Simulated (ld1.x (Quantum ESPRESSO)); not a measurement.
**Nickel: generating and testing a TM potential**

Task: generate the file, and judge it by its errors in other configurations, its logarithmic derivatives, its ghosts and its cutoff.

Method: ld1.x (Quantum ESPRESSO) 7.5, PBEsol, scalar-relativistic.

### 1 Starting point

Typed settings, in words:

| Item | Value |
| --- | --- |
| element | nickel (Ni, Z = 28) |
| type | norm-conserving Troullier–Martins (Kleinman–Bylander form) |
| frozen core | [Ar] |
| valence charge | 10 |
| reference configuration | 3d8 4s2 4p0 |
| partial waves | 4s (bound): rc 1.70 bohr; 4p (bound, empty): rc 2.40 bohr; 3d (bound): rc 1.35 bohr |
| local potential | the d channel |
| core correction | Bessel-smoothed model core, default radius (core density twice the valence density) |

### 2 The generation run

Input file Ni.in:

```
 &input
   title='Ni', zed=28., rel=1, dft='PBESOL', iswitch=3,
   config='[Ar] 3d8 4s2 4p0',
   nld=3, rlderiv=2.60, eminld=-3.0, emaxld=5.0, deld=0.02
 /
 &inputp
   pseudotype=2, tm=.true., lloc=2,
   nlcc=.true., new_core_ps=.true.,
   file_pseudopw='Ni.UPF', file_wfcaegen='ae.wfc', file_wfcncgen='nc.wfc', file_beta='beta', file_chi='chi'
 /
3
4S  1  0   2.00   0.00  1.70  1.70  0.0
4P  2  1   0.00   0.00  2.40  2.40  0.0
3D  3  2   8.00   0.00  1.35  1.35  0.0
 &test
   configts(1)='3d8 4s2 4p0'
 /
```

The run is started by

```
$ ld1.x < Ni.in > Ni.out
```

The output, Ni.out (without the banner and most projector matrices):

```text
     Program LD1 v.7.5
     --------------------------- All-electron run ----------------------------

     Ni
     scalar relativistic calculation

     atomic number is 28.00
     dft =PBESOL   lsd =0 sic =0 latt =0  beta=0.20 tr2=1.0E-14
     Exchange-correlation= PBESOL
                           (   1   4  10   8   0   0   0)
     mesh =1195 r(mesh) =  98.77016 a.u. xmin = -7.00 dx = 0.01250
     1 Ry =  13.60569312 eV, c = 137.03599908

     n l     nl                  e(Ry)          e(Ha)          e(eV)
     1 0     1S 1( 2.00)      -603.0081      -301.5041     -8204.3437
     2 0     2S 1( 2.00)       -72.0919       -36.0459      -980.8602
     2 1     2P 1( 6.00)       -62.0452       -31.0226      -844.1684
     3 0     3S 1( 2.00)        -8.1420        -4.0710      -110.7772
     3 1     3P 1( 6.00)        -5.2371        -2.6186       -71.2545
     3 2     3D 1( 8.00)        -0.6542        -0.3271        -8.9004
     4 0     4S 1( 2.00)        -0.4162        -0.2081        -5.6621
     4 1     4P 1( 0.00)        -0.0876        -0.0438        -1.1922

     final scf error:  5.0E-15 reached in  39 iterations

     Etot =   -3038.473244 Ry,   -1519.236622 Ha,  -41340.534516 eV

     Ekin =    3080.334450 Ry,    1540.167225 Ha,   41910.085242 eV
     Encl =   -7295.645835 Ry,   -3647.822917 Ha,  -99262.318363 eV
     Eh   =    1300.641018 Ry,     650.320509 Ha,   17696.122551 eV
     Exc  =    -123.802877 Ry,     -61.901438 Ha,   -1684.423945 eV

     normalization and overlap integrals

     s(1S/1S) =  1.000000  <r> =   0.0541  <r2> =    0.0039  r(max) =   0.0353
     s(2S/2S) =  1.000000  <r> =   0.2451  <r2> =    0.0709  r(max) =   0.2055
     s(2P/2P) =  1.000000  <r> =   0.2154  <r2> =    0.0570  r(max) =   0.1641
     s(3S/3S) =  1.000000  <r> =   0.7406  <r2> =    0.6339  r(max) =   0.6410
     s(3P/3P) =  1.000000  <r> =   0.7790  <r2> =    0.7171  r(max) =   0.6491
     s(3D/3D) =  1.000000  <r> =   1.0113  <r2> =    1.3894  r(max) =   0.6252
     s(4S/4S) =  1.000000  <r> =   2.7945  <r2> =    9.1358  r(max) =   2.2374
     s(4P/4P) =  1.000000  <r> =   4.3319  <r2> =   22.9842  r(max) =   3.1355

     ------------------------ End of All-electron run ------------------------

     --------------------- Generating NC pseudopotential ---------------------

      Generating local pot.: lloc=2, matching radius rcloc =   1.3500

      Computing core charge for nlcc:

       r > 0.39 : true rho core
      Core charge pseudized with two Bessel functions
      Integrated core pseudo-charge :  12.73

      Wfc   4S  rcut= 1.721  Using Troullier-Martins method

      Wfc   4P  rcut= 2.382  Using Troullier-Martins method

     ------------------- End of pseudopotential generation -------------------

     [... the all-electron block is printed once more ...]


     Computing logarithmic derivative in   2.61579
     Computing logarithmic derivative in   2.61579
     Computing the partial wave expansion
     R is outside the sphere for l=    0 j= 0.00
     R is outside the sphere for l=    1 j= 0.00
       no projector for channel:   2

     ---------------------- Testing the pseudopotential ----------------------

     Ni
     scalar relativistic calculation

     atomic number is 28.00   valence charge is 10.00
     dft =PBESOL   lsd =0 sic =0 latt =0  beta=0.20 tr2=1.0E-14
     mesh =1195 r(mesh) =  98.77016 xmin = -7.00 dx = 0.01250

     n l     nl             e AE (Ry)        e PS (Ry)    De AE-PS (Ry)
     3 2     3D   1( 8.00)       -0.65417       -0.65418        0.00001
     1 0     4S   1( 2.00)       -0.41616       -0.41616       -0.00000
     2 1     4P   1( 0.00)       -0.08762       -0.08762       -0.00000

     eps = 2.1E-15  iter = 18

     Etot =   -3038.473244 Ry,   -1519.236622 Ha,  -41340.534516 eV
     Etotps =  -113.581091 Ry,     -56.790546 Ha,   -1545.349474 eV

     Ekin =     113.365093 Ry,      56.682547 Ha,    1542.410667 eV
     Encl =    -244.490506 Ry,    -122.245253 Ha,   -3326.462791 eV
     Ehrt =      72.237213 Ry,      36.118607 Ha,     982.837353 eV
     Ecxc =     -55.711766 Ry,     -27.855883 Ha,    -757.997196 eV
     (Ecc =     -37.153738 Ry,     -18.576869 Ha,    -505.502352 eV)
     Epseu=       1.018875 Ry,       0.509437 Ha,      13.862494 eV

     ---------------------- End of pseudopotential test ----------------------
```

Wall time 3.2 s (1 thread of Intel Xeon Platinum 8488C, shared host). This counts the later configuration tests of the new file too.

All-electron and pseudo partial waves u(r) = r·R(r), from the program's wave files:

```tsv
r (bohr)	4s AE	4s PS
0.120	0.1295	0.0213
0.240	0.0954	0.0431
0.360	-0.1221	0.0659
0.480	-0.2564	0.0904
0.600	-0.2688	0.1172
0.720	-0.1970	0.1475
0.840	-0.0830	0.1824
0.960	0.0439	0.2236
1.080	0.1671	0.2723
1.200	0.2778	0.3288
1.320	0.3728	0.3914
1.440	0.4511	0.4554
1.560	0.5138	0.5141
1.680	0.5621	0.5621
1.800	0.5978	0.5978
1.920	0.6225	0.6225
2.040	0.6379	0.6379
2.160	0.6454	0.6454
2.280	0.6462	0.6462
2.400	0.6414	0.6414
2.520	0.6322	0.6322
2.640	0.6192	0.6192
2.760	0.6033	0.6033
2.880	0.5851	0.5851
3.000	0.5651	0.5651
3.120	0.5439	0.5439
```

### 3 Transferability test

Input file Ni.test.in:

```
 &input
   title='Ni', zed=28., rel=1, dft='PBESOL', iswitch=2,
   config='[Ar] 3d8 4s2 4p0'
 /
 &test
   file_pseudo='Ni.UPF', nconf=8,
   configts(1)='3d8 4s2 4p0',
   configts(2)='3d8 4s1 4p0',
   configts(3)='3d8 4s0 4p0',
   configts(4)='3d7 4s0 4p0',
   configts(5)='3d9 4s0 4p0',
   configts(6)='3d7 4s2 4p1',
   configts(7)='3d6 4s0 4p0',
   configts(8)='3d7 4s2 4p0'
 /
```

The run is started by

```
$ ld1.x < Ni.test.in > Ni.test.out
```

Ni.test.out, the pseudopotential blocks, each with the warnings that came before it:

```text
     ---------------------- Testing the pseudopotential ----------------------

     Ni
     scalar relativistic calculation

     atomic number is 28.00   valence charge is 10.00
     dft =PBESOL   lsd =0 sic =0 latt =0  beta=0.20 tr2=1.0E-14
     mesh =1195 r(mesh) =  98.77016 xmin = -7.00 dx = 0.01250

     n l     nl             e AE (Ry)        e PS (Ry)    De AE-PS (Ry)
     3 2     3D   1( 8.00)       -0.65417       -0.65418        0.00001
     1 0     4S   1( 2.00)       -0.41616       -0.41616       -0.00000
     2 1     4P   1( 0.00)       -0.08762       -0.08762       -0.00000

     eps = 9.0E-15  iter = 18

     Etot =   -3038.473244 Ry,   -1519.236622 Ha,  -41340.534517 eV
     Etotps =  -113.581093 Ry,     -56.790546 Ha,   -1545.349492 eV

     Ekin =     113.365089 Ry,      56.682545 Ha,    1542.410616 eV
     Encl =    -244.490504 Ry,    -122.245252 Ha,   -3326.462774 eV
     Ehrt =      72.237214 Ry,      36.118607 Ha,     982.837363 eV
     Ecxc =     -55.711766 Ry,     -27.855883 Ha,    -757.997196 eV
     (Ecc =     -37.153738 Ry,     -18.576869 Ha,    -505.502352 eV)
     Epseu=       1.018875 Ry,       0.509437 Ha,      13.862498 eV

     ---------------------- End of pseudopotential test ----------------------

     ---------------------- Testing the pseudopotential ----------------------

     Ni
     scalar relativistic calculation

     atomic number is 28.00   valence charge is 10.00
     dft =PBESOL   lsd =0 sic =0 latt =0  beta=0.20 tr2=1.0E-14
     mesh =1195 r(mesh) =  98.77016 xmin = -7.00 dx = 0.01250

     n l     nl             e AE (Ry)        e PS (Ry)    De AE-PS (Ry)
     3 2     3D   1( 8.00)       -1.31961       -1.31539       -0.00422
     1 0     4S   1( 1.00)       -0.96845       -0.96951        0.00106
     2 1     4P   1( 0.00)       -0.55314       -0.55397        0.00083

     eps = 7.0E-15  iter = 17

     Etot =   -3037.787020 Ry,   -1518.893510 Ha,  -41331.197968 eV
     Etotps =  -112.894407 Ry,     -56.447203 Ha,   -1536.006653 eV
     dEtot_ae =       0.686224 Ry
     dEtot_ps =       0.686686 Ry,   Delta E=      -0.000462 Ry

     Ekin =     114.188519 Ry,      57.094259 Ha,    1553.613945 eV
     Encl =    -238.389385 Ry,    -119.194692 Ha,   -3243.452812 eV
     Ehrt =      65.987465 Ry,      32.993733 Ha,     897.805199 eV
     Ecxc =     -55.348159 Ry,     -27.674080 Ha,    -753.050067 eV
     (Ecc =     -37.153738 Ry,     -18.576869 Ha,    -505.502352 eV)
     Epseu=       0.667153 Ry,       0.333577 Ha,       9.077082 eV

     ---------------------- End of pseudopotential test ----------------------

     ---------------------- Testing the pseudopotential ----------------------

     Ni
     scalar relativistic calculation

     atomic number is 28.00   valence charge is 10.00
     dft =PBESOL   lsd =0 sic =0 latt =0  beta=0.20 tr2=1.0E-14
     mesh =1195 r(mesh) =  98.77016 xmin = -7.00 dx = 0.01250

     n l     nl             e AE (Ry)        e PS (Ry)    De AE-PS (Ry)
     3 2     3D   1( 8.00)       -2.08291       -2.07552       -0.00739  !
     1 0     4S   1( 0.00)       -1.57641       -1.58156        0.00515  !
     2 1     4P   1( 0.00)       -1.08772       -1.09238        0.00466

     eps = 4.2E-15  iter = 16

     Etot =   -3036.518386 Ry,   -1518.259193 Ha,  -41313.937317 eV
     Etotps =  -111.622933 Ry,     -55.811466 Ha,   -1518.707371 eV
     dEtot_ae =       1.954858 Ry
     dEtot_ps =       1.958160 Ry,   Delta E=      -0.003302 Ry

     Ekin =     115.383641 Ry,      57.691821 Ha,    1569.874412 eV
     Encl =    -231.494476 Ry,    -115.747238 Ha,   -3149.642800 eV
     Ehrt =      59.470552 Ry,      29.735276 Ha,     809.138080 eV
     Ecxc =     -54.982650 Ry,     -27.491325 Ha,    -748.077062 eV
     (Ecc =     -37.153738 Ry,     -18.576869 Ha,    -505.502352 eV)

     ---------------------- End of pseudopotential test ----------------------

     Warning: n=1, l=0 expected 0 nodes, found 1
     Warning: n=2, l=1 expected 0 nodes, found 1
     ---------------------- Testing the pseudopotential ----------------------

     Ni
     scalar relativistic calculation

     atomic number is 28.00   valence charge is 10.00
     dft =PBESOL   lsd =0 sic =0 latt =0  beta=0.20 tr2=1.0E-14
     mesh =1195 r(mesh) =  98.77016 xmin = -7.00 dx = 0.01250

     n l     nl             e AE (Ry)        e PS (Ry)    De AE-PS (Ry)
     3 2     3D   1( 7.00)       -3.45662       -3.48947        0.03285  !
     1 0     4S   1( 0.00)       -2.43992       -2.45668        0.01677  !
     2 1     4P   1( 0.00)       -1.84973       -1.84973        0.00000

     eps = 2.5E-15  iter = 15

     Etot =   -3033.766837 Ry,   -1516.883419 Ha,  -41276.500594 eV
     Etotps =  -108.861375 Ry,     -54.430687 Ha,   -1481.134459 eV
     dEtot_ae =       4.706407 Ry
     dEtot_ps =       4.719718 Ry,   Delta E=      -0.013311 Ry

     Ekin =     109.613060 Ry,      54.806530 Ha,    1491.361657 eV
     Encl =    -213.581087 Ry,    -106.790543 Ha,   -2905.918726 eV
     Ehrt =      48.635992 Ry,      24.317996 Ha,     661.726384 eV
     Ecxc =     -53.529340 Ry,     -26.764670 Ha,    -728.303774 eV
     (Ecc =     -37.153738 Ry,     -18.576869 Ha,    -505.502352 eV)

     ---------------------- End of pseudopotential test ----------------------

     ---------------------- Testing the pseudopotential ----------------------

     Ni
     scalar relativistic calculation

     atomic number is 28.00   valence charge is 10.00
     dft =PBESOL   lsd =0 sic =0 latt =0  beta=0.20 tr2=1.0E-14
     mesh =1195 r(mesh) =  98.77016 xmin = -7.00 dx = 0.01250

     n l     nl             e AE (Ry)        e PS (Ry)    De AE-PS (Ry)
     3 2     3D   1( 9.00)       -0.95142       -0.93731       -0.01410  !
     1 0     4S   1( 0.00)       -0.83906       -0.84864        0.00959  !
     2 1     4P   1( 0.00)       -0.46406       -0.47193        0.00787  !

     eps = 1.3E-15  iter = 20

     Etot =   -3038.012846 Ry,   -1519.006423 Ha,  -41334.270486 eV
     Etotps =  -113.104227 Ry,     -56.552114 Ha,   -1538.861409 eV
     dEtot_ae =       0.460398 Ry
     dEtot_ps =       0.476865 Ry,   Delta E=      -0.016468 Ry

     Ekin =     118.462189 Ry,      59.231095 Ha,    1611.760190 eV
     Encl =    -244.882504 Ry,    -122.441252 Ha,   -3331.796207 eV
     Ehrt =      69.340095 Ry,      34.670047 Ha,     943.420047 eV
     Ecxc =     -56.024006 Ry,     -28.012003 Ha,    -762.245440 eV
     (Ecc =     -37.153738 Ry,     -18.576869 Ha,    -505.502352 eV)

     ---------------------- End of pseudopotential test ----------------------

     BEWARE! Errors in PS-KS equations
     ---------------------- Testing the pseudopotential ----------------------

     Ni
     scalar relativistic calculation

     atomic number is 28.00   valence charge is 10.00
     dft =PBESOL   lsd =0 sic =0 latt =0  beta=0.20 tr2=1.0E-14
     mesh =1195 r(mesh) =  98.77016 xmin = -7.00 dx = 0.01250

     n l     nl             e AE (Ry)        e PS (Ry)    De AE-PS (Ry)
     3 2     3D   1( 7.00)       -1.19199       -1.79196        0.59997  !
     1 0     4S   1( 2.00)       -0.59447       -1.09986        0.50539  !
     2 1     4P   1( 1.00)       -0.19200       -0.19237        0.00038

     eps = 2.1E-15  iter = 27

     Etot =   -3037.695744 Ry,   -1518.847872 Ha,  -41329.956093 eV
     Etotps =  -112.574867 Ry,     -56.287433 Ha,   -1531.659091 eV
     dEtot_ae =       0.777500 Ry
     dEtot_ps =       1.006226 Ry,   Delta E=      -0.228726 Ry

     Ekin =     107.747971 Ry,      53.873985 Ha,    1465.985826 eV
     Encl =    -229.668235 Ry,    -114.834118 Ha,   -3124.795529 eV
     Ehrt =      62.141398 Ry,      31.070699 Ha,     845.476789 eV
     Ecxc =     -54.500224 Ry,     -27.250112 Ha,    -741.513325 eV
     (Ecc =     -37.153738 Ry,     -18.576869 Ha,    -505.502352 eV)
     Epseu=       1.704224 Ry,       0.852112 Ha,      23.187148 eV

     ---------------------- End of pseudopotential test ----------------------

     ---------------------- Testing the pseudopotential ----------------------

     Ni
     scalar relativistic calculation

     atomic number is 28.00   valence charge is 10.00
     dft =PBESOL   lsd =0 sic =0 latt =0  beta=0.20 tr2=1.0E-14
     mesh =1195 r(mesh) =  98.77016 xmin = -7.00 dx = 0.01250

     n l     nl             e AE (Ry)        e PS (Ry)    De AE-PS (Ry)
     3 2     3D   1( 6.00)       -5.02992       -5.13307        0.10315  !
     1 0     4S   1( 0.00)       -3.40905       -3.40905        0.00000
     2 1     4P   1( 0.00)       -2.72761       -2.72761        0.00000

     eps = 8.9E-16  iter = 14

     Etot =   -3029.539189 Ry,   -1514.769595 Ha,  -41218.980514 eV
     Etotps =  -104.567466 Ry,     -52.283733 Ha,   -1422.712858 eV
     dEtot_ae =       8.934054 Ry
     dEtot_ps =       9.013626 Ry,   Delta E=      -0.079572 Ry

     Ekin =     101.034269 Ry,      50.517135 Ha,    1374.641262 eV
     Encl =    -191.581260 Ry,     -95.790630 Ha,   -2606.595834 eV
     Ehrt =      37.705662 Ry,      18.852831 Ha,     513.011670 eV
     Ecxc =     -51.726138 Ry,     -25.863069 Ha,    -703.769955 eV
     (Ecc =     -37.153738 Ry,     -18.576869 Ha,    -505.502352 eV)

     ---------------------- End of pseudopotential test ----------------------

     ---------------------- Testing the pseudopotential ----------------------

     Ni
     scalar relativistic calculation

     atomic number is 28.00   valence charge is 10.00
     dft =PBESOL   lsd =0 sic =0 latt =0  beta=0.20 tr2=1.0E-14
     mesh =1195 r(mesh) =  98.77016 xmin = -7.00 dx = 0.01250

     n l     nl             e AE (Ry)        e PS (Ry)    De AE-PS (Ry)
     3 2     3D   1( 7.00)       -1.76634       -1.79196        0.02562  !
     1 0     4S   1( 2.00)       -1.10409       -1.09986       -0.00424
     2 1     4P   1( 0.00)       -0.64347       -0.73267        0.08921  !

     eps = 9.5E-15  iter = 25

     Etot =   -3037.286252 Ry,   -1518.643126 Ha,  -41324.384668 eV
     Etotps =  -112.382495 Ry,     -56.191247 Ha,   -1529.041738 eV
     dEtot_ae =       1.186992 Ry
     dEtot_ps =       1.198598 Ry,   Delta E=      -0.011606 Ry

     Ekin =     107.940343 Ry,      53.970172 Ha,    1468.603183 eV
     Encl =    -229.668235 Ry,    -114.834118 Ha,   -3124.795532 eV
     Ehrt =      62.141398 Ry,      31.070699 Ha,     845.476788 eV
     Ecxc =     -54.500224 Ry,     -27.250112 Ha,    -741.513325 eV
     (Ecc =     -37.153738 Ry,     -18.576869 Ha,    -505.502352 eV)
     Epseu=       1.704224 Ry,       0.852112 Ha,      23.187147 eV

     ---------------------- End of pseudopotential test ----------------------
```

1 test gave no usable energy difference (3d7 4s2 4p1).

Excitation and ionisation energies from 3d8 4s2 4p0, with the error of the potential. A star marks tests that logged a warning.

| valence configuration | charge | ΔE all-electron (eV) | error AE − PS (meV) |
| --- | --- | --- | --- |
| 3d8 4s1 4p0 | +1 | 9.337 | -6.3 |
| 3d8 4s0 4p0 | +2 | 26.597 | -45 |
| 3d7 4s0 4p0 * | +3 | 64.034 | -181 |
| 3d9 4s0 4p0 | +1 | 6.264 | -224 |
| 3d6 4s0 4p0 | +4 | 121.554 | -1083 |
| 3d7 4s2 4p0 | +1 | 16.150 | -158 |

### 4 Logarithmic derivatives

Taken from the files of the generation run. The phase is arctan(r·u′/u) with u = r·R, unwrapped, with energies in Ry. A pole is an energy at which the radial function vanishes at the test radius. The pseudo phase is shifted by a multiple of π to meet the all-electron one at the reference energy. Levels narrower than the energy grid can be missing from the poles. The last column is the largest difference on the grid between −1 and +1 Ry.

| channel | radius (bohr) | reference (Ry) | poles AE | poles PS | window around the reference with phases within 0.05 rad (Ry) | largest difference near zero (rad) |
| --- | --- | --- | --- | --- | --- | --- |
| s | 2.62 | -0.42 | 1.16 | 1.08, 4.46 | below 2.0 | 0.010 |
| p | 2.62 | -0.09 | 2.18 | 2.08 | below 3.5 | 0.007 |
| d | 2.62 | -0.65 | -0.57, 4.01 | -0.57, 4.27 | below 1.1 | 0.020 |

Phases (rad) along the scan:

```tsv
E (Ry)	d AE	d PS	p AE	p PS
-3.00	1.357	1.357	1.333	1.332
-2.52	1.339	1.339	1.308	1.306
-2.04	1.313	1.313	1.272	1.271
-1.56	1.273	1.274	1.220	1.219
-1.08	1.179	1.180	1.133	1.131
-0.60	-1.480	-1.480	0.957	0.956
-0.12	-1.867	-1.864	0.476	0.476
0.36	-2.002	-1.996	-0.619	-0.623
0.84	-2.225	-2.204	-1.203	-1.210
1.32	-2.793	-2.713	-1.411	-1.420
1.80	-3.815	-3.706	-1.516	-1.527
2.28	-4.317	-4.263	-1.583	-1.599
2.76	-4.513	-4.479	-1.637	-1.660
3.24	-4.615	-4.588	-1.689	-1.726
3.72	-4.681	-4.656	-1.747	-1.816
4.20	-4.732	-4.706	-1.825	-1.981
4.68	-4.777	-4.747	-1.958	-2.460
```

### 5 Plane-wave convergence, by spherical Bessel functions

This step uses the generator's waves and projectors in a separate script. Basis: spherical Bessel functions vanishing at 20 bohr, q² up to the cutoff; potential fixed at the reference.

All-electron valence levels (Ry): 4s -0.4162, 4p -0.0876, 3d -0.6542. The lowest levels of each channel (Ry) by cutoff; the last column sums, over occupied levels, occupation times the distance from the level at 400 Ry. A positive value at high cutoff is not a bound level.

```tsv
cutoff (Ry)	s #1	s #2	p #1	p #2	d #1	f #1	Σ f·Δε (mRy)
8	-0.6575	-0.3837	-0.0870	0.0495	0.0637	0.1135	5808.1
18	-9.5652	-0.4123	-0.0876	0.0495	0.0634	0.1135	5748.7
35	-15.9689	-0.4158	-3.9814	-0.0876	0.0627	0.1135	5736.1
55	-18.1848	-0.4161	-6.5839	-0.0876	-0.0296	0.1135	4997.0
80	-18.8041	-0.4161	-7.7669	-0.0876	-0.4718	0.1135	1458.9
120	-18.8889	-0.4162	-8.0073	-0.0876	-0.6483	0.1135	46.7
140	-18.8903	-0.4162	-8.0097	-0.0876	-0.6535	0.1135	5.1
200	-18.8928	-0.4162	-8.0111	-0.0876	-0.6540	0.1135	1.8
260	-18.8933	-0.4162	-8.0116	-0.0876	-0.6541	0.1135	0.4
350	-18.8933	-0.4162	-8.0117	-0.0876	-0.6542	0.1135	0.0
400	-18.8933	-0.4162	-8.0117	-0.0876	-0.6542	0.1135	0.0
```

The sum stays within 10 mRy from 140 Ry and within 1 mRy from 260 Ry. The sum leaves out empty levels, which can need more. Ghost test: ghost states, bound below the all-electron valence or empty levels of the same l: s at -257.1 eV, p at -109.0 eV.

### 6 Results

| quantity | value |
| --- | --- |
| cutoffs for 10 and 1 mRy, occupied levels | 140 Ry and 260 Ry |
| bound ghosts | s at -257.06 eV, p at -109.00 eV |
| largest test error (AE − PS) | -1083 meV, for 3d6 4s0 4p0 (1 test unsolved) |
| largest phase difference near zero energy, channels read | 0.020 rad |

In words: It has a bound ghost (s, p), a state that the atom doesn't have, and that rules the file out. The worst unpolarised test, 3d6 4s0 4p0, is off by 1083 meV on 121.6 eV; by total energies transferability rates as poor. That test lies far up in energy; among those under 40 eV, nearer to bonding, the largest error is 224 meV. Of the tests 1 gave no usable energy difference, which is a warning in itself. It counts as very hard, with 140 Ry needed at the looser tolerance. The slowest occupied level is 3d: taken alone it needs 140 Ry to come within 1 mRy, against 30 Ry for 4s. Near zero energy the phases of the channels with partial waves agree within 0.020 rad. These are tests on the free atom; a crystal test is still owed.
